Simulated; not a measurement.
# BP (ordered beta-tin type): the structure under pressure, part 2 of 4

Aim: for BP (ordered beta-tin type), follow the structure under pressure.

DFT LDA, scalar-relativistic, plane waves, PAW.

**3. Cell and atoms relaxed at 100 GPa**

It takes the final geometry of step 2.

input.yaml

```yaml
crystal:
  lattice:
    - [-1.8574044389, 1.8574044389, 1.1275931366]
    - [1.8574044389, -1.8574044389, 1.1275931366]
    - [1.8574044389, 1.8574044389, -1.1275931366]
  atoms:
    - { symbol: B, position: [0.0, 0.0, 0.0] }
    - { symbol: P, position: [0.75, 0.25, 0.5] }
scf:
  occupations: { method: gaussian, width: 0.1 }
output:
  forces: true
  stress: true
  eigenvalues: true
hamiltonian:
  xc: lda
basis:
  ecutwfc: 560
kpoints:
  mp_grid: { grid: [16, 16, 16] }
relax:
  f_tol: 0.003
  max_steps: 60
  cell: { stress_tol: 0.02, p_target: 100 }
```

Started as:

```
> dft run input.yaml --threads 1 --pin off --max-ram 2867MiB --backend cpu --events-out ev --progress --plain --runs-dir out
```

The program printed:

```text
Engine: dft, x86_64-unknown-linux-gnu
Pseudopotentials: kind: paw
Pseudopotential: B, paw, valence charge 3, recommended cutoff 420 eV (normal), B.paw
Pseudopotential: P, paw, valence charge 5, recommended cutoff 420 eV (normal), P.paw
Functional definition: SPW92
  exchange = slater_x
  correlation = pw_c
Crystal: 2 atoms, lattice volume = 15.561 Å³
Basis set: ecut = 560 eV, 477 PW (Γ)
Bands: 8, of which v1, the nominal top of the filled ones, is band 4 counted from 1 (3 counted from 0)
Symmetry: 8 space group operations
Space group: I-4m2 (ITA 119), of the structure as read, at distance tolerance 2.5e-5 Å
k-points: 349 of 4096 (time reversal used)
Non-local potential: B, projectors of the file, l = 0: 2, l = 1: 2, l = 2: 1
Non-local potential: P, projectors of the file, l = 0: 2, l = 1: 2, l = 2: 2
PAW form: soft (Blöchl's): semilocal exchange-correlation on the pseudo side does not see the compensation charge
PAW frozen core: B, regenerated for the run's functional, and the local potential with it (the file was generated under x = pbe(κ = 0.804, μ = 0.2195149727645171), c = pbe(β = 0.06672455060314922))
PAW frozen core: P, regenerated for the run's functional, and the local potential with it (the file was generated under x = pbe(κ = 0.804, μ = 0.2195149727645171), c = pbe(β = 0.06672455060314922))
PAW one-centre angular grid: B, 110 points (default); XC on 64 Gauss nodes
PAW one-centre angular grid: P, 110 points (default); XC on 64 Gauss nodes
Initial density: superposition of atomic densities (neutral atoms: chi_scale 0, normalization atom), corrected by the library's trained network
Initial wavefunctions: pseudopotential atomic-orbital guess
Functional: x = slater, c = lda
SCF iter   1: F=—  HF=-874.018110 eV  |F-HF|=—  |Δ(HF+E_count)|=         —  Δρ=1.25e-2  dr2=1.85e-2  ethr=1.77e-3  ⟨swp⟩=5.1  Hψ=22718  notcnv=0
preconditioner: auto → none  [metal: Δε(μ)=0.021 eV  Ē_g=14.766 eV  σ=0.100 eV  W_gap=0.12  n_scr=4 (ndim 8)  ℏωp=26.6 eV  f_vac=0.000  D(μ)=0.43/eV (n_scr^D=0)  sad-step TF]
SCF iter   2: F=—  HF=-874.011520 eV  |F-HF|=—  |Δ(HF+E_count)|=   6.59e-3  Δρ=7.09e-3  dr2=5.92e-3  ethr=2.31e-4  ⟨swp⟩=1.0  Hψ=5584  notcnv=0
SCF iter   3: F=—  HF=-874.008723 eV  |F-HF|=—  |Δ(HF+E_count)|=   2.80e-3  Δρ=3.92e-4  dr2=2.43e-5  ethr=7.40e-5  ⟨swp⟩=2.0  Hψ=4102  notcnv=0
SCF iter   4: F=—  HF=-874.008715 eV  |F-HF|=—  |Δ(HF+E_count)|=   8.55e-6  Δρ=1.90e-4  dr2=7.55e-6  ethr=3.03e-7  ⟨swp⟩=2.1  Hψ=3845  notcnv=0
iter 5 did not close the SCF: its close was put off for the readings that it lacked (scf_convergence_deferred on its scf_iter line)
SCF iter   5: F=-874.008712 eV  HF=-874.008712 eV  |F-HF|=2.18e-8  |Δ(HF+E_count)|=   2.86e-6  Δρ=1.85e-5  dr2=3.42e-8  ethr=9.44e-8  ⟨swp⟩=2.4  Hψ=3808  notcnv=0
SCF iter   6: F=-874.008712 eV  HF=-874.008712 eV  |F-HF|=2.24e-9  |Δ(HF+E_count)|=   1.29e-8  Δρ=6.20e-6  dr2=4.03e-9  ethr=4.28e-10  ⟨swp⟩=3.2  Hψ=11044  notcnv=0
SCF 1 converged in 6 iterations: F = -874.008712 eV  dr2 = 4.03e-9
relax step   1: F+E_penalty+E_count = -874.00871163 eV  Δ(F+E_penalty+E_count) = +0.000e0 eV  max|allowed force component| = 6.245e-17 eV/Å  Δτ_max = 0.0000 Å  P = +59.999 GPa  Ω = 15.561 Å³  (6 SCF iters, dr2 threshold 1.00e-7 eV, accepted)
Crystal: 2 atoms, lattice volume = 14.618 Å³
Basis set: ecut = 560 eV, 425 PW (Γ)
Initial density: handed on by an earlier stage of this run
Initial wavefunctions: those handed on with the density
iter 1 solved again at ethr=1.58e-4 eV; its pass at ethr=3.10e-3 eV (dr2=1.26e-2 eV) is discarded
SCF iter   1: F=—  HF=-873.583793 eV  |F-HF|=—  |Δ(HF+E_count)|=         —  Δρ=9.60e-3  dr2=1.25e-2  ethr=1.58e-4  ⟨swp⟩=1.0  Hψ=25793  notcnv=0
preconditioner: auto → none  [metal: Δε(μ)=0.011 eV  Ē_g=15.422 eV  σ=0.100 eV  W_gap=0.06  n_scr=4 (ndim 8)  ℏωp=27.5 eV  f_vac=0.000  D(μ)=0.39/eV (n_scr^D=0)]
SCF iter   2: F=—  HF=-873.579160 eV  |F-HF|=—  |Δ(HF+E_count)|=   4.63e-3  Δρ=2.77e-3  dr2=6.95e-4  ethr=1.56e-4  ⟨swp⟩=2.6  Hψ=4578  notcnv=0
SCF iter   3: F=—  HF=-873.578820 eV  |F-HF|=—  |Δ(HF+E_count)|=   3.40e-4  Δρ=1.11e-3  dr2=9.55e-5  ethr=8.69e-6  ⟨swp⟩=2.0  Hψ=4075  notcnv=0
SCF iter   4: F=—  HF=-873.578768 eV  |F-HF|=—  |Δ(HF+E_count)|=   5.19e-5  Δρ=1.12e-4  dr2=7.45e-7  ethr=1.19e-6  ⟨swp⟩=2.0  Hψ=4185  notcnv=0
SCF iter   5: F=-873.578768 eV  HF=-873.578768 eV  |F-HF|=7.26e-11  |Δ(HF+E_count)|=   3.12e-7  Δρ=2.84e-6  dr2=4.74e-10  ethr=2.50e-9  ⟨swp⟩=5.2  Hψ=14540  notcnv=0
SCF 2 converged in 5 iterations: F = -873.578768 eV  dr2 = 4.74e-10
relax step   2: F+E_penalty+E_count = -873.57876787 eV  Δ(F+E_penalty+E_count) = +4.299e-1 eV  max|allowed force component| = 1.041e-16 eV/Å  Δτ_max = 0.0000 Å  P = +87.656 GPa  Ω = 14.618 Å³  energy of the carried Pulay correction = +1.353e-4 eV  (5 SCF iters, dr2 threshold 2.00e-7 eV, accepted)
Crystal: 2 atoms, lattice volume = 14.219 Å³
Basis set: ecut = 560 eV, 417 PW (Γ)
iter 1 solved again at ethr=2.48e-5 eV; its pass at ethr=3.10e-3 eV (dr2=1.98e-3 eV) is discarded
SCF iter   1: F=—  HF=-873.345121 eV  |F-HF|=—  |Δ(HF+E_count)|=         —  Δρ=4.04e-3  dr2=1.99e-3  ethr=2.48e-5  ⟨swp⟩=1.0  Hψ=23946  notcnv=0
preconditioner: auto → none  [metal: Δε(μ)=0.006 eV  Ē_g=15.721 eV  σ=0.100 eV  W_gap=0.03  n_scr=4 (ndim 8)  ℏωp=27.9 eV  f_vac=0.000  D(μ)=0.48/eV (n_scr^D=4)]
SCF iter   2: F=—  HF=-873.344364 eV  |F-HF|=—  |Δ(HF+E_count)|=   7.56e-4  Δρ=1.28e-3  dr2=1.35e-4  ethr=2.48e-5  ⟨swp⟩=2.4  Hψ=3938  notcnv=0
SCF iter   3: F=—  HF=-873.344295 eV  |F-HF|=—  |Δ(HF+E_count)|=   6.86e-5  Δρ=4.51e-4  dr2=1.57e-5  ethr=1.69e-6  ⟨swp⟩=2.0  Hψ=4029  notcnv=0
SCF iter   4: F=-873.344287 eV  HF=-873.344287 eV  |F-HF|=8.65e-8  |Δ(HF+E_count)|=   8.10e-6  Δρ=5.72e-5  dr2=1.83e-7  ethr=2.50e-9  ⟨swp⟩=4.1  Hψ=16996  notcnv=0
SCF 3 converged in 4 iterations: F = -873.344287 eV  dr2 = 1.83e-7
relax step   3: F+E_penalty+E_count = -873.34428727 eV  Δ(F+E_penalty+E_count) = +2.345e-1 eV  max|allowed force component| = 1.041e-16 eV/Å  Δτ_max = 0.0000 Å  P = +101.525 GPa  Ω = 14.219 Å³  energy of the carried Pulay correction = +1.950e-4 eV  (4 SCF iters, dr2 threshold 2.00e-7 eV, accepted)
Crystal: 2 atoms, lattice volume = 14.257 Å³
iter 1 solved again at ethr=4.19e-7 eV; its pass at ethr=3.10e-3 eV (dr2=3.35e-5 eV) is discarded
SCF iter   1: F=—  HF=-873.368665 eV  |F-HF|=—  |Δ(HF+E_count)|=         —  Δρ=5.00e-4  dr2=3.39e-5  ethr=4.19e-7  ⟨swp⟩=1.0  Hψ=22494  notcnv=0
preconditioner: auto → none  [metal: Δε(μ)=0.022 eV  Ē_g=15.695 eV  σ=0.100 eV  W_gap=0.12  n_scr=4 (ndim 8)  ℏωp=27.8 eV  f_vac=0.000  D(μ)=0.48/eV (n_scr^D=4)]
SCF iter   2: F=—  HF=-873.368652 eV  |F-HF|=—  |Δ(HF+E_count)|=   1.27e-5  Δρ=1.30e-4  dr2=1.64e-6  ethr=4.19e-7  ⟨swp⟩=2.4  Hψ=3874  notcnv=0
SCF iter   3: F=—  HF=-873.368652 eV  |F-HF|=—  |Δ(HF+E_count)|=   8.02e-7  Δρ=5.02e-5  dr2=2.07e-7  ethr=2.50e-9  ⟨swp⟩=5.2  Hψ=14423  notcnv=0
SCF iter   4: F=-873.368651 eV  HF=-873.368651 eV  |F-HF|=7.38e-10  |Δ(HF+E_count)|=   1.17e-7  Δρ=4.57e-6  dr2=1.21e-9  ethr=2.50e-9  ⟨swp⟩=4.2  Hψ=9169  notcnv=0
SCF 4 converged in 4 iterations: F = -873.368651 eV  dr2 = 1.21e-9
relax step   4: F+E_penalty+E_count = -873.36865150 eV  Δ(F+E_penalty+E_count) = -2.436e-2 eV  max|allowed force component| = 1.180e-16 eV/Å  Δτ_max = 0.0000 Å  P = +100.051 GPa  Ω = 14.257 Å³  energy of the carried Pulay correction = +1.890e-4 eV  (4 SCF iters, dr2 threshold 2.00e-7 eV, accepted)
iter 1 solved again at ethr=3.06e-8 eV; its pass at ethr=3.10e-3 eV (dr2=2.45e-6 eV) is discarded
SCF iter   1: F=—  HF=-873.368763 eV  |F-HF|=—  |Δ(HF+E_count)|=         —  Δρ=1.48e-4  dr2=2.66e-6  ethr=3.06e-8  ⟨swp⟩=2.4  Hψ=23925  notcnv=0
preconditioner: auto → none  [metal: Δε(μ)=0.008 eV  Ē_g=15.694 eV  σ=0.100 eV  W_gap=0.04  n_scr=4 (ndim 8)  ℏωp=27.8 eV  f_vac=0.000  D(μ)=0.48/eV (n_scr^D=4)]
SCF iter   2: F=—  HF=-873.368762 eV  |F-HF|=—  |Δ(HF+E_count)|=   9.66e-7  Δρ=4.73e-5  dr2=2.12e-7  ethr=3.06e-8  ⟨swp⟩=2.1  Hψ=3914  notcnv=0
SCF iter   3: F=-873.368762 eV  HF=-873.368762 eV  |F-HF|=8.65e-9  |Δ(HF+E_count)|=   8.02e-8  Δρ=1.35e-5  dr2=1.63e-8  ethr=1.50e-9  ⟨swp⟩=4.5  Hψ=10726  notcnv=0
SCF 5 converged in 3 iterations: F = -873.368762 eV  dr2 = 1.63e-8
relax step   5: F+E_penalty+E_count = -873.36876157 eV  Δ(F+E_penalty+E_count) = -1.101e-4 eV  max|allowed force component| = 9.714e-17 eV/Å  Δτ_max = 0.0000 Å  P = +100.001 GPa  Ω = 14.257 Å³  energy of the carried Pulay correction = +1.890e-4 eV  (3 SCF iters, dr2 threshold 1.20e-7 eV, accepted)
Crystal: 2 atoms, lattice volume = 14.258 Å³
iter 1 solved again at ethr=2.60e-11 eV; its pass at ethr=3.10e-3 eV (dr2=2.08e-9 eV) is discarded
SCF iter   1: F=—  HF=-873.368850 eV  |F-HF|=—  |Δ(HF+E_count)|=         —  Δρ=5.27e-6  dr2=2.65e-9  ethr=2.60e-11  ⟨swp⟩=2.0  Hψ=24281  notcnv=0
SCF iter   2: F=-873.368850 eV  HF=-873.368850 eV  |F-HF|=8.84e-11  |Δ(HF+E_count)|=  8.35e-10  Δρ=2.20e-6  dr2=2.73e-10  ethr=2.60e-11  ⟨swp⟩=2.3  Hψ=9626  notcnv=0
SCF 6 converged in 2 iterations: F = -873.368850 eV  dr2 = 2.73e-10
relax step   6: F+E_penalty+E_count = -873.36884962 eV  Δ(F+E_penalty+E_count) = -8.805e-5 eV  max|allowed force component| = 1.318e-16 eV/Å  Δτ_max = 0.0000 Å  P = +100.000 GPa  Ω = 14.258 Å³  energy of the carried Pulay correction = +1.889e-4 eV  (2 SCF iters, dr2 threshold 2.55e-9 eV, accepted)
Initial wavefunctions: pseudopotential atomic-orbital guess (no wavefunctions were taken with the density)
iter 1 solved again at ethr=5.49e-8 eV; its pass at ethr=3.10e-3 eV (dr2=4.39e-6 eV) is discarded
SCF iter   1: F=—  HF=-873.368654 eV  |F-HF|=—  |Δ(HF+E_count)|=         —  Δρ=6.84e-5  dr2=4.73e-8  ethr=5.49e-8  ⟨swp⟩=3.1  Hψ=31148  notcnv=0
SCF iter   2: F=—  HF=-873.368654 eV  |F-HF|=—  |Δ(HF+E_count)|=   9.57e-8  Δρ=3.45e-5  dr2=1.19e-8  ethr=5.91e-10  ⟨swp⟩=1.2  Hψ=2937  notcnv=0
SCF iter   3: F=—  HF=-873.368654 eV  |F-HF|=—  |Δ(HF+E_count)|=   4.13e-8  Δρ=6.44e-7  dr2=7.17e-11  ethr=1.49e-10  ⟨swp⟩=1.3  Hψ=3063  notcnv=0
SCF iter   4: F=-873.368654 eV  HF=-873.368654 eV  |F-HF|=2.27e-13  |Δ(HF+E_count)|=  2.71e-11  Δρ=1.25e-7  dr2=1.01e-12  ethr=1.00e-12  ⟨swp⟩=5.5  Hψ=10662  notcnv=0
SCF 7 converged in 4 iterations: F = -873.368654 eV  dr2 = 1.01e-12
relax step   7: F+E_penalty+E_count = -873.36865433 eV  Δ(F+E_penalty+E_count) = +1.953e-4 eV  max|allowed force component| = 9.714e-17 eV/Å  Δτ_max = 0.0000 Å  P = +100.001 GPa  Ω = 14.258 Å³  stress off target by 2.47e-3 GPa  SCF on the basis re-selected at this cell (its energy is not comparable with the rows above)  (4 SCF iters)
basis re-selected at this cell: Δ(F+E_penalty+E_count) = +1.953e-4 eV, ΔP = +0.001 GPa vs the last step (what re-selecting the basis moved, of the pressure what is left beyond the Pulay correction that the steps carried, after the strain that the cell walked since its last selection, with what the two solves' SCF thresholds leave and, on support functions, any second-order correction that the steps lacked; it is no measure of the basis error at this ecutwfc). This SCF's stress stands 2.47e-3 GPa from its target on what of the cell is left free (relax.cell.stress_tol is 2.00e-2 GPa) and its largest allowed force component is 9.71e-17 eV/Å (relax.f_tol is 3.00e-3 eV/Å): within both
SCF converged after 4 iterations
Free energy (F): -873.368654 eV
Harris-Foulkes:  -873.368654 eV  (|F-HF|=2.27e-13)
Internal energy: -873.366246 eV  (E = F + TS)
E sigma→0 (E₀):  -873.367450 eV
Entropy (-TS):   -0.002409 eV (-1.204 meV/atom)
Fermi energy:    17.936227 eV
--- Per-component energies (eV) ---
  E_band       = 76.041923
  E_kinetic    = 141.166597
  E_local      = 1.895799  (includes V_loc(G=0)·N_el)
  E_nonlocal   = 49.179812
  E_hartree    = 2.587366
  E_xc         = -101.273525
  E_vxc        = -109.405025  (∫ρ·V_xc dr)
  E_paw        = -613.320457  (= ΣΔE_a)
  E_vpaw       = -11.969992  (= ΣTr[D̂ρ^β])
  E_aug_tail   = -0.000001  (compensation charges beyond the density's cutoff)
  E_ewald      = -353.765022
  E_core_change = 0.163186  (= ΣΔE_core)
  E_smearing   = -0.002409  (= −TS)
  E_closure    = 0.000000  (closes the sum)
  Σ components = -873.368654   (vs F -873.368654, Δ=0.00e0)
--- Forces (eV/Å), atoms counted from 1 ---
  atom   1  B     -0.00000000     0.00000000     0.00000000
  atom   2  P      0.00000000     0.00000000     0.00000000
  max |Σ_I F_I| component: 5.55e-17 eV/Å
--- Stress (GPa, compression-positive) ---
      100.000130       0.000000       0.000000
        0.000000     100.000130       0.000000
        0.000000       0.000000     100.002467
  P = ⅓ Tr σ = 100.0009 GPa (1000.009 kbar)
--- Band table (eV; the first three rows and the last of 349) ---
  k-point 0: bands = ["-3.1460", "13.8852", "13.8852", "19.5762", "20.0066", "27.1357", "30.7038", "30.7499"]
  k-point 1: bands = ["-3.0697", "13.1422", "13.9591", "19.7350", "20.7319", "26.9277", "29.7463", "30.6960"]
  k-point 2: bands = ["-2.8413", "11.5729", "14.1801", "19.9107", "22.5295", "26.2835", "28.8437", "30.5098"]
  k-point 348: bands = ["5.8483", "6.1507", "6.1507", "9.5464", "22.6442", "25.5688", "35.8891", "35.8891"]
--- Relaxed structure (6 steps of the walk, 6 accepted, 1 SCFs on fresh bases) ---
  F+E_penalty+E_count = -873.36865433 eV   max|allowed force component| = 9.714e-17 eV/Å   (the final SCF, on the basis selected at the relaxed cell)
  cell:  # Å, volume = 14.2576 Å³
    - [-1.8153369070784617, 1.8153369070784617, 1.0816121951291162]
    - [1.8153369070784617, -1.8153369070784617, 1.0816121951291162]
    - [1.8153369070784617, 1.8153369070784617, -1.0816121951291162]
  atoms:
    - { symbol: B, position: [-1.620145551007306e-36, -1.360922262846137e-34, -1.37712371835621e-34] }
    - { symbol: P, position: [0.7500000000000001, 0.24999999999999997, 0.5000000000000001] }
```

It took 1.8 min on 1 thread of Intel Xeon at 2.30GHz, shared host; peak memory 0.47 GiB.

Relaxation path:

```
step  energy from step 1 (eV/cell)  largest force component (eV/Å)  pressure (GPa)  volume (Å³)
   1                        0.0000                          0.0000           60.00        15.56
   2                        0.4299                          0.0000           87.66        14.62
   3                        0.6644                          0.0000          101.53        14.22
   4                        0.6401                          0.0000          100.05        14.26
   5                        0.6399                          0.0000          100.00        14.26
   6                        0.6399                          0.0000          100.00        14.26
   7                        0.6401                          0.0000          100.00        14.26
```

Step 1 is the start. Step 7 repeats the geometry before it on a plane-wave basis chosen anew for that cell, so its energy need not be comparable with the rows above.

Lengths and angles in the start's conventional setting:

«Before» is this run's own start.

|  | before | after | change |
| --- | --- | --- | --- |
| a (Å) | 3.715 | 3.631 | -2.3 % |
| b (Å) | 3.715 | 3.631 | -2.3 % |
| c (Å) | 2.255 | 2.163 | -4.1 % |
| volume (Å³/atom) | 7.78 | 7.13 | -8.4 % |
| shortest distance (Å) | 1.941 | 1.894 | -2.4 % |
| space group (0.01 Å) | I-4m2 | I-4m2 | same |

Forces and stress were held to the start's 8 operations: a distortion of lower symmetry was not tested.

[end of part 2 of 4]
